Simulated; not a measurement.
# Al2Ru: substituted relatives

The task here is to estimate one member of a computed series from the others.

Method: DFT r2SCAN, scalar-relativistic, plane waves, PAW.

1 further run of the same task is left out (set aside as unsound or not needed).

## The starting structure

The structure is tetragonal, space group I4/mmm (No. 139). The conventional cell has a = 3.122 Å, b = 3.122 Å, c = 8.445 Å, α = 90.00°, β = 90.00°, γ = 90.00°. Around Al (site symmetry 4mm) lie 5 Ru at 2.58 to 2.88 Å and 5 Al at 2.69 Å. Ru (site symmetry 4/mmm) is surrounded by 10 Al at 2.58 to 2.88 Å.

As a file:

```cif
data_structure
_symmetry_space_group_name_H-M 'P 1'
_symmetry_Int_Tables_number 1
_cell_length_a 4.7647
_cell_length_b 4.7647
_cell_length_c 4.7647
_cell_angle_alpha 141.754
_cell_angle_beta 141.754
_cell_angle_gamma 55.200
_cell_volume 41.15
loop_
_atom_site_label
_atom_site_type_symbol
_atom_site_fract_x
_atom_site_fract_y
_atom_site_fract_z
_atom_site_occupancy
Al1 Al 0.65909 0.65909 0.00000 1
Al2 Al 0.34091 0.34091 0.00000 1
Ru1 Ru 0.00000 0.00000 0.00000 1
```

It goes back to an entry of the Materials Project, which need not be the stable form.

This cell was relaxed beforehand with the same method: volume 13.72 Å³/atom, gap on the mesh none (metal).

Set-up of the first run:

File input.yaml:

```yaml
crystal:
  lattice:
    - [-1.5067323813, 1.5067323813, 4.0759325997]
    - [1.5067323813, -1.5067323813, 4.0759325997]
    - [1.5067323813, 1.5067323813, -4.0759325997]
  atoms:
    - { symbol: Si, position: [0.6590940354, 0.6590940354, 0.0] }
    - { symbol: Si, position: [0.3409059646, 0.3409059646, 0.0] }
    - { symbol: Ru, position: [0.0, 0.0, 0.0] }
basis:
  ecutwfc: 500
kpoints:
  mp_grid: { grid: [8, 8, 8] }
hamiltonian:
  xc: r2scan
scf:
  occupations: { method: gaussian, width: 0.1 }
output:
  forces: true
  stress: true
  eigenvalues: true
```

Run with:

```console
$ dft run input.yaml --threads 1 --pin off --max-ram 2560MiB --backend cpu --events-out ev --progress --plain --runs-dir out
```

Steps of the session up to this table: A first look at the start (Si2Ru); Rough relaxation on the coarse mesh (Si2Ru); Full relaxation (Si2Ru).

One table of the session follows, with a row left open; its other results are not shown here.

Lengths are those of the vectors of the cell that was run:

| swap | volume (Å³/atom) | a (Å) | b (Å) | c (Å) |
| --- | --- | --- | --- | --- |
| none | 13.72 | 4.765 | 4.765 | 4.765 |
| Ru → Os | ? | ? | ? | ? |
| Al → Tl, Ru → Fe | 22.92 | 6.308 | 6.308 | 6.308 |
| Al → Si | 13.02 | 4.382 | 4.382 | 4.382 |

Estimate the missing values for Ru → Os.

The run gave: volume (Å³/atom): 13.80; a (Å): 4.716; b (Å): 4.716; c (Å): 4.716. In the column «volume (Å³/atom)» it lies between none (13.72) and Al → Tl, Ru → Fe (22.92).

Lengths are those of the computed cell. Rows of earlier swaps come from the sessions before.

Time and hardware: 7 timed runs behind this (inputs of 3 atoms) took 5.6 s to 23 min of wall time each (median 65 s), on one thread of Intel Xeon 6975P-C (Granite Rapids) or virtual AMD Turin (Zen 5). For example: r2SCAN single point, 5.6 s; r2SCAN cell relaxation (5 runs), 53 s to 23 min each. The times give a sense of scale, and aren't a controlled comparison. The hosts were shared, so the times are rough. The program was a development build.
